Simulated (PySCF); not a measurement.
# GeH₇NSi: core binding energies at several levels of theory

How much do the core binding energies of GeH₇NSi (`[NH2][GeH2][SiH3]`) depend on the level of theory, and what does each level cost?

The runs use PySCF 2.14.0, with density-fitted response routines of our own; the level of theory stands in each step. All values are computed, except where a source is named. Atoms are numbered from 0 throughout.

### 1 The molecule as given

10 atoms, charge 0, multiplicity 1; geometry from: GFN2-xTB. The atoms were then displaced at random by about 0.01 Å, so the start is not that level's minimum.

Bonds of the start (Å): N0–Ge1 1.83, Ge1–Si2 2.35, N0–H3 1.02, N0–H4 1.04, Ge1–H5 1.53, Ge1–H6 1.52, Si2–H7 1.43, Si2–H8 1.45, Si2–H9 1.48.

### 2 Geometry optimisation at PBE0-D3(BJ)/def2-SVP

What the job is given:

```
{"job": {"xc": "PBE0", "basis": "def2-SVP", "d3": "d3bj", "grid": 1, "shake": 0.01, "kind": "geom"}, "charge": 0, "multiplicity": 1}
N      1.651540     0.720010     0.562620
Ge     0.532670    -0.652090     0.113590
Si    -1.696720     0.046760     0.330930
H      2.659590     0.572620     0.544230
H      1.463560     1.613000     0.068680
H      0.918140    -1.222650    -1.253540
H      1.026370    -1.728110     1.062590
H     -2.584700    -1.023680    -0.018840
H     -1.959520     1.189670    -0.525190
H     -1.960500     0.463540     1.722640
```

On the command line:

```bash
OMP_NUM_THREADS=1 python probes_run.py task.json out
```

This one command runs all jobs of the session in turn.

Output:

```text
step   0  E = -2424.60462313  max force = 0.032838
step   1  E = -2424.61072024  max force = 0.006968
step   2  E = -2424.61117282  max force = 0.002781
step   3  E = -2424.61131998  max force = 0.001003
step   4  E = -2424.61134903  max force = 0.000586
step   5  E = -2424.61135668  max force = 0.000199
optimisation converged
```

Wall time 22 s (1 thread of Arm Neoverse V2, shared host); peak memory 0.41 GiB.

Along the way:

```
step  energy from step 0 (eV)  largest force component (eV/Å)
   0                   0.0000                          1.6886
   1                  -0.1659                          0.3583
   2                  -0.1782                          0.1430
   3                  -0.1822                          0.0516
   4                  -0.1830                          0.0301
   5                  -0.1832                          0.0102
```

Distances of close pairs at the start and the end, largest changes first:

```
   bond  before (Å)  after (Å)  change (Å)
 Si2–H7       1.434      1.496      +0.062
 Si2–H8       1.452      1.496      +0.044
Ge1–Si2       2.346      2.383      +0.036
 Ge1–H6       1.517      1.541      +0.024
 Ge1–H5       1.531      1.554      +0.023
  N0–H4       1.038      1.017      -0.021
 N0–Ge1       1.827      1.845      +0.019
 Si2–H9       1.477      1.494      +0.018
```

The end geometry stands in the next job.

```
                         at the end point                 value
  point group (found at 0.08 Å tolerance)                    C1
rotational constants (GHz, main isotopes)  10.276, 2.942, 2.436
                        dipole moment (D)                  1.25
```

### 3 Core holes by ΔSCF: SCAN, X2C

What the job is given:

```
{"job": {"kind": "xps"}, "charge": 0, "multiplicity": 1}
N      1.651992     0.791215     0.562818
Ge     0.592827    -0.663942     0.154778
Si    -1.670733     0.060753     0.322385
H      2.643758     0.573095     0.625248
H      1.543669     1.572368    -0.079386
H      0.854434    -1.277507    -1.248694
H      0.918900    -1.740535     1.208395
H     -2.600657    -1.045209    -0.064516
H     -1.905300     1.218888    -0.595786
H     -1.978972     0.487789     1.720712
```

With the program's defaults for keys left out, this is: delta-SCF UKS SCAN, pcX-2 on the ionised atom, pcseg-1 elsewhere, spin-free X2C.

Output:

```text
ground state, core basis on atom 0 (N), 125 functions
  cycle   1  E = -2442.92138932  |g| = 4.77e-01
  cycle   2  E = -2442.78816408  |g| = 8.94e-01
  cycle   3  E = -2442.96959909  |g| = 7.23e-02
  cycle   4  E = -2442.97106991  |g| = 1.75e-02
  cycle   5  E = -2442.97114936  |g| = 6.62e-03
  cycle   6  E = -2442.97116306  |g| = 2.62e-03
  cycle   7  E = -2442.97116430  |g| = 3.07e-04
  E(ground) = -2443.13379481 Eh
hole in N 1s of atom 0
  cycle   1  E = -2427.39958371  |g| = 1.86e+00
  cycle   2  E = -2426.76486031  |g| = 2.05e+00
  cycle   3  E = -2428.06181668  |g| = 3.62e-01
  cycle   4  E = -2428.10462521  |g| = 8.19e-02
  cycle   5  E = -2428.10845306  |g| = 2.65e-02
  cycle   6  E = -2428.10895188  |g| = 5.72e-03
  cycle   7  E = -2428.10897153  |g| = 2.05e-03
  cycle   8  E = -2428.10897420  |g| = 7.37e-04
  cycle   9  E = -2428.10897445  |g| = 1.86e-04
  E(ion) = -2428.27109227 Eh   <S^2> = 0.7662   hole on atom = 1.000   binding energy = 404.435 eV
ground state, core basis on atom 2 (Si), 136 functions
  cycle   1  E = -2443.04627674  |g| = 2.87e-01
  cycle   2  E = -2443.04635799  |g| = 3.27e-02
  cycle   3  E = -2443.04629207  |g| = 2.86e-02
  cycle   4  E = -2443.04640737  |g| = 1.25e-02
  cycle   5  E = -2443.04643919  |g| = 9.76e-04
  cycle   6  E = -2443.04644244  |g| = 1.01e-04
  E(ground) = -2443.16953314 Eh
hole in Si 1s of atom 2
  cycle   1  E = -2374.12208382  |g| = 4.35e+00
  cycle   2  E = -2372.54180092  |g| = 2.47e+00
  cycle   3  E = -2367.05843064  |g| = 2.72e+00
  cycle   4  E = -2375.08371651  |g| = 4.28e-01
  cycle   5  E = -2375.16362350  |g| = 1.84e-01
  cycle   6  E = -2375.18789284  |g| = 5.79e-02
  cycle   7  E = -2375.18959090  |g| = 2.66e-02
  cycle   8  E = -2375.18993537  |g| = 9.64e-03
  cycle   9  E = -2375.18998237  |g| = 2.26e-03
  cycle  10  E = -2375.18998359  |g| = 4.57e-04
  E(ion) = -2375.32095489 Eh   <S^2> = 0.7525   hole on atom = 1.000   binding energy = 1846.254 eV
hole in Si 2p of atom 2
  cycle   1  E = -2438.77997599  |g| = 1.23e+00
  cycle   2  E = -2438.57407970  |g| = 1.12e+00
  cycle   3  E = -2439.05582941  |g| = 2.91e-01
  cycle   4  E = -2439.10011929  |g| = 1.56e-01
  cycle   5  E = -2439.10926091  |g| = 6.29e-02
  cycle   6  E = -2439.11168800  |g| = 6.54e-03
  cycle   7  E = -2439.11171156  |g| = 2.34e-03
  cycle   8  E = -2439.11171208  |g| = 3.82e-04
  E(ion) = -2439.24652773 Eh   <S^2> = 0.7525   hole on atom = 1.002   binding energy = 106.750 eV
  2p3/2 = 106.540 eV   2p1/2 = 107.163 eV
```

It took 12 s on 1 thread of Arm Neoverse V2, shared host; peak memory 0.41 GiB.

Binding energies by hole, beside the orbital energy of the ground state; the difference holds orbital relaxation and, for a density functional, its self-interaction error:

```
       hole  stands for                 environment  ΔSCF (eV; 2p as the shell's mean)  −ε (eV)   ⟨S²⟩
  N1s on N0          N0  nitrogen bonded to Ge, 2 H                             404.43    385.6  0.766
Si1s on Si2         Si2   silicon bonded to Ge, 3 H                            1846.25   1793.3  0.753
Si2p on Si2         Si2   silicon bonded to Ge, 3 H                             106.75     96.2  0.752
```

With the spin-orbit splitting: Si2 2p3/2 106.54, 2p1/2 107.16 eV. The table gives each 2p level as the mean over the whole 2p shell (two parts 2p3/2, one part 2p1/2), which differs a little from the single hole in the log.

### 4 X-ray photoelectron lines: B3LYP, X2C

The job, as its differences from that of step 3:

```diff
@@ -1,2 +1,2 @@
-{"job": {"kind": "xps"}, "charge": 0, "multiplicity": 1}
+{"job": {"kind": "xps", "xc": "B3LYP"}, "charge": 0, "multiplicity": 1}
 N      1.651992     0.791215     0.562818
```

Level: delta-SCF UKS B3LYP, pcX-2 on the ionised atom, pcseg-1 elsewhere, spin-free X2C.

Output:

```text
ground state, core basis on atom 0 (N), 125 functions
  cycle   1  E = -2443.06582695  |g| = 4.61e-01
  cycle   2  E = -2442.97743764  |g| = 7.74e-01
  cycle   3  E = -2443.11149565  |g| = 4.47e-02
  cycle   4  E = -2443.11203266  |g| = 1.13e-02
  cycle   5  E = -2443.11207333  |g| = 3.04e-03
  cycle   6  E = -2443.11207423  |g| = 3.48e-04
  E(ground) = -2443.11535336 Eh
hole in N 1s of atom 0
  cycle   1  E = -2427.55104914  |g| = 1.87e+00
  cycle   2  E = -2427.04514638  |g| = 2.01e+00
  cycle   3  E = -2428.22328035  |g| = 2.89e-01
  cycle   4  E = -2428.25095695  |g| = 4.90e-02
  cycle   5  E = -2428.25210643  |g| = 9.79e-03
  cycle   6  E = -2428.25217588  |g| = 2.56e-03
  cycle   7  E = -2428.25218133  |g| = 8.30e-04
  cycle   8  E = -2428.25218255  |g| = 3.09e-04
  E(ion) = -2428.25535941 Eh   <S^2> = 0.7592   hole on atom = 1.000   binding energy = 404.361 eV
ground state, core basis on atom 2 (Si), 136 functions
  cycle   1  E = -2443.16055151  |g| = 1.63e-01
  cycle   2  E = -2443.16064808  |g| = 3.13e-02
  cycle   3  E = -2443.16068459  |g| = 1.68e-02
  cycle   4  E = -2443.16071904  |g| = 4.21e-03
  cycle   5  E = -2443.16072492  |g| = 8.17e-04
  cycle   6  E = -2443.16072627  |g| = 5.08e-05
  E(ground) = -2443.16433855 Eh
hole in Si 1s of atom 2
  cycle   1  E = -2374.27421065  |g| = 4.39e+00
  cycle   2  E = -2374.62413807  |g| = 2.00e+00
  cycle   3  E = -2375.19281850  |g| = 5.47e-01
  cycle   4  E = -2375.33473314  |g| = 2.18e-01
  cycle   5  E = -2375.35869083  |g| = 9.00e-02
  cycle   6  E = -2375.36233287  |g| = 1.05e-02
  cycle   7  E = -2375.36238898  |g| = 1.88e-03
  cycle   8  E = -2375.36239199  |g| = 2.61e-04
  E(ion) = -2375.36605035 Eh   <S^2> = 0.7519   hole on atom = 1.000   binding energy = 1844.885 eV
hole in Si 2p of atom 2
  cycle   1  E = -2438.90188604  |g| = 1.22e+00
  cycle   2  E = -2438.91472960  |g| = 9.75e-01
  cycle   3  E = -2439.22618328  |g| = 1.38e-01
  cycle   4  E = -2439.23570821  |g| = 8.22e-02
  cycle   5  E = -2439.23845001  |g| = 3.30e-02
  cycle   6  E = -2439.23901172  |g| = 2.13e-03
  cycle   7  E = -2439.23901492  |g| = 5.88e-04
  cycle   8  E = -2439.23901534  |g| = 2.14e-04
  E(ion) = -2439.24271808 Eh   <S^2> = 0.7529   hole on atom = 1.002   binding energy = 106.713 eV
  2p3/2 = 106.497 eV   2p1/2 = 107.116 eV
```

Wall time 15 s (1 thread of Arm Neoverse V2, shared host); peak memory 0.5 GiB.

The holes in one table. −ε is the ground-state orbital energy:

```
       hole  stands for                 environment  ΔSCF (eV; 2p as the shell's mean)  −ε (eV)   ⟨S²⟩
  N1s on N0          N0  nitrogen bonded to Ge, 2 H                             404.36    389.3  0.759
Si1s on Si2         Si2   silicon bonded to Ge, 3 H                            1844.89   1802.9  0.752
Si2p on Si2         Si2   silicon bonded to Ge, 3 H                             106.70     98.8  0.753
```

With the spin-orbit splitting: Si2 2p3/2 106.50, 2p1/2 107.12 eV. The table gives each 2p level as the mean over the whole 2p shell (two parts 2p3/2, one part 2p1/2), which differs a little from the single hole in the log.

### 5 X-ray photoelectron lines: PBE0, X2C

The job, as its differences from that of step 4:

```diff
@@ -1,2 +1,2 @@
-{"job": {"kind": "xps", "xc": "B3LYP"}, "charge": 0, "multiplicity": 1}
+{"job": {"kind": "xps", "xc": "PBE0"}, "charge": 0, "multiplicity": 1}
 N      1.651992     0.791215     0.562818
```

Level: delta-SCF UKS PBE0, pcX-2 on the ionised atom, pcseg-1 elsewhere, spin-free X2C.

Output:

```text
ground state, core basis on atom 0 (N), 125 functions
  cycle   1  E = -2442.53967516  |g| = 4.05e-01
  cycle   2  E = -2442.49084965  |g| = 6.18e-01
  cycle   3  E = -2442.57566695  |g| = 3.54e-02
  cycle   4  E = -2442.57597730  |g| = 8.42e-03
  cycle   5  E = -2442.57599784  |g| = 2.23e-03
  cycle   6  E = -2442.57600193  |g| = 3.28e-04
  E(ground) = -2442.57859709 Eh
hole in N 1s of atom 0
  cycle   1  E = -2427.03072760  |g| = 1.87e+00
  cycle   2  E = -2426.66550531  |g| = 1.89e+00
  cycle   3  E = -2427.70838175  |g| = 2.70e-01
  cycle   4  E = -2427.73284699  |g| = 4.23e-02
  cycle   5  E = -2427.73369441  |g| = 7.79e-03
  cycle   6  E = -2427.73373707  |g| = 2.37e-03
  cycle   7  E = -2427.73374107  |g| = 8.81e-04
  cycle   8  E = -2427.73374171  |g| = 2.90e-04
  E(ion) = -2427.73623634 Eh   <S^2> = 0.7614   hole on atom = 1.000   binding energy = 403.881 eV
ground state, core basis on atom 2 (Si), 136 functions
  cycle   1  E = -2442.62371107  |g| = 2.08e-01
  cycle   2  E = -2442.62372647  |g| = 2.80e-02
  cycle   3  E = -2442.62363793  |g| = 3.09e-02
  cycle   4  E = -2442.62383455  |g| = 5.93e-03
  cycle   5  E = -2442.62384158  |g| = 4.08e-04
  E(ground) = -2442.62673776 Eh
hole in Si 1s of atom 2
  cycle   1  E = -2373.76816997  |g| = 4.38e+00
  cycle   2  E = -2374.24622208  |g| = 1.86e+00
  cycle   3  E = -2374.74054775  |g| = 4.60e-01
  cycle   4  E = -2374.83935736  |g| = 1.69e-01
  cycle   5  E = -2374.85439495  |g| = 6.28e-02
  cycle   6  E = -2374.85615850  |g| = 7.59e-03
  cycle   7  E = -2374.85618620  |g| = 1.36e-03
  cycle   8  E = -2374.85618795  |g| = 2.65e-04
  E(ion) = -2374.85911904 Eh   <S^2> = 0.7520   hole on atom = 1.000   binding energy = 1844.051 eV
hole in Si 2p of atom 2
  cycle   1  E = -2438.37774902  |g| = 1.22e+00
  cycle   2  E = -2438.44794885  |g| = 8.92e-01
  cycle   3  E = -2438.70481751  |g| = 1.17e-01
  cycle   4  E = -2438.71182633  |g| = 6.62e-02
  cycle   5  E = -2438.71366002  |g| = 2.58e-02
  cycle   6  E = -2438.71399955  |g| = 1.79e-03
  cycle   7  E = -2438.71400163  |g| = 6.20e-04
  cycle   8  E = -2438.71400197  |g| = 2.30e-04
  E(ion) = -2438.71697066 Eh   <S^2> = 0.7536   hole on atom = 1.002   binding energy = 106.390 eV
  2p3/2 = 106.176 eV   2p1/2 = 106.792 eV
```

Run time: 15 s. Hardware: 1 thread of Arm Neoverse V2, shared host; peak memory 0.5 GiB.

Binding energies by hole, beside the orbital energy of the ground state; the difference holds orbital relaxation and, for a density functional, its self-interaction error:

```
       hole  stands for                 environment  ΔSCF (eV; 2p as the shell's mean)  −ε (eV)   ⟨S²⟩
  N1s on N0          N0  nitrogen bonded to Ge, 2 H                             403.88    391.1  0.761
Si1s on Si2         Si2   silicon bonded to Ge, 3 H                            1844.05   1806.6  0.752
Si2p on Si2         Si2   silicon bonded to Ge, 3 H                             106.38     99.5  0.754
```

With the spin-orbit splitting: Si2 2p3/2 106.18, 2p1/2 106.79 eV. The table gives each 2p level as the mean over the whole 2p shell (two parts 2p3/2, one part 2p1/2), which differs a little from the single hole in the log.

### 6 X-ray photoelectron lines: PBE, X2C

The job, as its differences from that of step 5:

```diff
@@ -1,2 +1,2 @@
-{"job": {"kind": "xps", "xc": "PBE0"}, "charge": 0, "multiplicity": 1}
+{"job": {"kind": "xps", "xc": "PBE"}, "charge": 0, "multiplicity": 1}
 N      1.651992     0.791215     0.562818
```

With the program's defaults for keys left out, this is: delta-SCF UKS PBE, pcX-2 on the ionised atom, pcseg-1 elsewhere, spin-free X2C.

Output:

```text
ground state, core basis on atom 0 (N), 125 functions
  cycle   1  E = -2442.43516097  |g| = 5.22e-01
  cycle   2  E = -2442.19472473  |g| = 1.12e+00
  cycle   3  E = -2442.49321011  |g| = 8.30e-02
  cycle   4  E = -2442.49547063  |g| = 2.13e-02
  cycle   5  E = -2442.49563252  |g| = 6.81e-03
  cycle   6  E = -2442.49564844  |g| = 1.18e-03
  cycle   7  E = -2442.49565056  |g| = 2.88e-04
  E(ground) = -2442.49925995 Eh
hole in N 1s of atom 0
  cycle   1  E = -2426.96119541  |g| = 1.88e+00
  cycle   2  E = -2425.90415244  |g| = 2.33e+00
  cycle   3  E = -2427.59440433  |g| = 4.04e-01
  cycle   4  E = -2427.65148189  |g| = 1.44e-01
  cycle   5  E = -2427.66425153  |g| = 3.41e-02
  cycle   6  E = -2427.66503203  |g| = 5.93e-03
  cycle   7  E = -2427.66504817  |g| = 1.61e-03
  cycle   8  E = -2427.66504930  |g| = 3.69e-04
  E(ion) = -2427.66852753 Eh   <S^2> = 0.7591   hole on atom = 1.000   binding energy = 403.565 eV
ground state, core basis on atom 2 (Si), 136 functions
  cycle   1  E = -2442.54408590  |g| = 2.66e-01
  cycle   2  E = -2442.54411727  |g| = 3.69e-02
  cycle   3  E = -2442.54400887  |g| = 3.56e-02
  cycle   4  E = -2442.54420505  |g| = 1.52e-02
  cycle   5  E = -2442.54425889  |g| = 1.81e-03
  cycle   6  E = -2442.54425745  |g| = 1.44e-04
  E(ground) = -2442.54825702 Eh
hole in Si 1s of atom 2
  cycle   1  E = -2373.72158653  |g| = 4.42e+00
  cycle   2  E = -2371.71899223  |g| = 2.71e+00
  cycle   3  E = -2365.48603335  |g| = 2.71e+00
  cycle   4  E = -2374.73631699  |g| = 3.68e-01
  cycle   5  E = -2374.77735099  |g| = 2.51e-01
  cycle   6  E = -2374.81544168  |g| = 6.77e-02
  cycle   7  E = -2374.81786661  |g| = 1.78e-02
  cycle   8  E = -2374.81802530  |g| = 9.26e-03
  cycle   9  E = -2374.81807417  |g| = 1.03e-03
  cycle  10  E = -2374.81807602  |g| = 2.70e-04
  E(ion) = -2374.82212114 Eh   <S^2> = 0.7515   hole on atom = 1.000   binding energy = 1842.922 eV
hole in Si 2p of atom 2
  cycle   1  E = -2438.30709100  |g| = 1.23e+00
  cycle   2  E = -2436.29161481  |g| = 1.76e+00
  cycle   3  E = -2438.11644713  |g| = 9.84e-01
  cycle   4  E = -2438.60993938  |g| = 1.90e-01
  cycle   5  E = -2438.63664346  |g| = 1.27e-01
  cycle   6  E = -2438.64521144  |g| = 3.65e-02
  cycle   7  E = -2438.64603408  |g| = 5.85e-03
  cycle   8  E = -2438.64605375  |g| = 1.70e-03
  cycle   9  E = -2438.64605800  |g| = 4.45e-04
  E(ion) = -2438.65015316 Eh   <S^2> = 0.7522   hole on atom = 1.002   binding energy = 106.073 eV
  2p3/2 = 105.854 eV   2p1/2 = 106.477 eV
```

Wall time 7.6 s (1 thread of Arm Neoverse V2, shared host); peak memory 0.5 GiB.

Binding energies by hole, beside the orbital energy of the ground state; the difference holds orbital relaxation and, for a density functional, its self-interaction error:

```
       hole  stands for                 environment  ΔSCF (eV; 2p as the shell's mean)  −ε (eV)   ⟨S²⟩
  N1s on N0          N0  nitrogen bonded to Ge, 2 H                             403.56    380.3  0.759
Si1s on Si2         Si2   silicon bonded to Ge, 3 H                            1842.92   1783.4  0.752
Si2p on Si2         Si2   silicon bonded to Ge, 3 H                             106.06     94.0  0.752
```

With the spin-orbit splitting: Si2 2p3/2 105.85, 2p1/2 106.48 eV. The table gives each 2p level as the mean over the whole 2p shell (two parts 2p3/2, one part 2p1/2), which differs a little from the single hole in the log.

### 7 Core holes by ΔSCF: HF, X2C

The job, as its differences from that of step 6:

```diff
@@ -1,2 +1,2 @@
-{"job": {"kind": "xps", "xc": "PBE"}, "charge": 0, "multiplicity": 1}
+{"job": {"kind": "xps", "xc": "HF"}, "charge": 0, "multiplicity": 1}
 N      1.651992     0.791215     0.562818
```

Level: delta-SCF UKS HF, pcX-2 on the ionised atom, pcseg-1 elsewhere, spin-free X2C.

Output:

```text
ground state, core basis on atom 0 (N), 125 functions
  cycle   1  E = -2440.31257131  |g| = 3.23e-01
  cycle   2  E = -2440.34917500  |g| = 1.20e-01
  cycle   3  E = -2440.35316148  |g| = 5.05e-02
  cycle   4  E = -2440.35394645  |g| = 8.27e-03
  cycle   5  E = -2440.35398391  |g| = 1.73e-03
  cycle   6  E = -2440.35398652  |g| = 5.48e-04
  cycle   7  E = -2440.35398680  |g| = 1.81e-04
  E(ground) = -2440.35398680 Eh
hole in N 1s of atom 0
  cycle   1  E = -2424.80428885  |g| = 1.84e+00
  cycle   2  E = -2425.21597989  |g| = 1.03e+00
  cycle   3  E = -2425.50081404  |g| = 1.07e-01
  cycle   4  E = -2425.50496350  |g| = 2.14e-02
  cycle   5  E = -2425.50554943  |g| = 1.12e-02
  cycle   6  E = -2425.50577963  |g| = 3.60e-03
  cycle   7  E = -2425.50580438  |g| = 1.00e-03
  cycle   8  E = -2425.50580609  |g| = 2.96e-04
  E(ion) = -2425.50580609 Eh   <S^2> = 0.7786   hole on atom = 1.000   binding energy = 404.040 eV
ground state, core basis on atom 2 (Si), 136 functions
  cycle   1  E = -2440.40257327  |g| = 7.35e-02
  cycle   2  E = -2440.40277058  |g| = 1.03e-02
  cycle   3  E = -2440.40278740  |g| = 5.64e-03
  cycle   4  E = -2440.40279454  |g| = 7.75e-04
  cycle   5  E = -2440.40279491  |g| = 2.10e-04
  E(ground) = -2440.40279491 Eh
hole in Si 1s of atom 2
  cycle   1  E = -2371.46160481  |g| = 4.32e+00
  cycle   2  E = -2372.42070140  |g| = 1.01e+00
  cycle   3  E = -2372.52125934  |g| = 7.82e-02
  cycle   4  E = -2372.52280049  |g| = 1.40e-02
  cycle   5  E = -2372.52291286  |g| = 5.77e-03
  cycle   6  E = -2372.52294617  |g| = 2.88e-03
  cycle   7  E = -2372.52296178  |g| = 1.62e-03
  cycle   8  E = -2372.52297106  |g| = 6.11e-04
  cycle   9  E = -2372.52297239  |g| = 1.62e-04
  E(ion) = -2372.52297239 Eh   <S^2> = 0.7554   hole on atom = 1.000   binding energy = 1847.104 eV
hole in Si 2p of atom 2
  cycle   1  E = -2436.17261583  |g| = 1.20e+00
  cycle   2  E = -2436.47148391  |g| = 3.99e-01
  cycle   3  E = -2436.49981509  |g| = 2.69e-02
  cycle   4  E = -2436.50034022  |g| = 1.11e-02
  cycle   5  E = -2436.50047150  |g| = 6.12e-03
  cycle   6  E = -2436.50053766  |g| = 3.24e-03
  cycle   7  E = -2436.50056569  |g| = 1.42e-03
  cycle   8  E = -2436.50057267  |g| = 4.93e-04
  E(ion) = -2436.50057267 Eh   <S^2> = 0.7634   hole on atom = 1.002   binding energy = 106.185 eV
  2p3/2 = 105.982 eV   2p1/2 = 106.576 eV
```

Run time: 9.2 s. Hardware: 1 thread of Arm Neoverse V2, shared host; peak memory 0.5 GiB.

The holes in one table. −ε is the ground-state orbital energy:

```
       hole  stands for                 environment  ΔSCF (eV; 2p as the shell's mean)  −ε (eV)   ⟨S²⟩
  N1s on N0          N0  nitrogen bonded to Ge, 2 H                             404.04    423.1  0.779
Si1s on Si2         Si2   silicon bonded to Ge, 3 H                            1847.10   1876.0  0.755
Si2p on Si2         Si2   silicon bonded to Ge, 3 H                             106.18    115.1  0.763
```

With the spin-orbit splitting: Si2 2p3/2 105.98, 2p1/2 106.58 eV. The table gives each 2p level as the mean over the whole 2p shell (two parts 2p3/2, one part 2p1/2), which differs a little from the single hole in the log.

(Continued in part 2 of 2.)
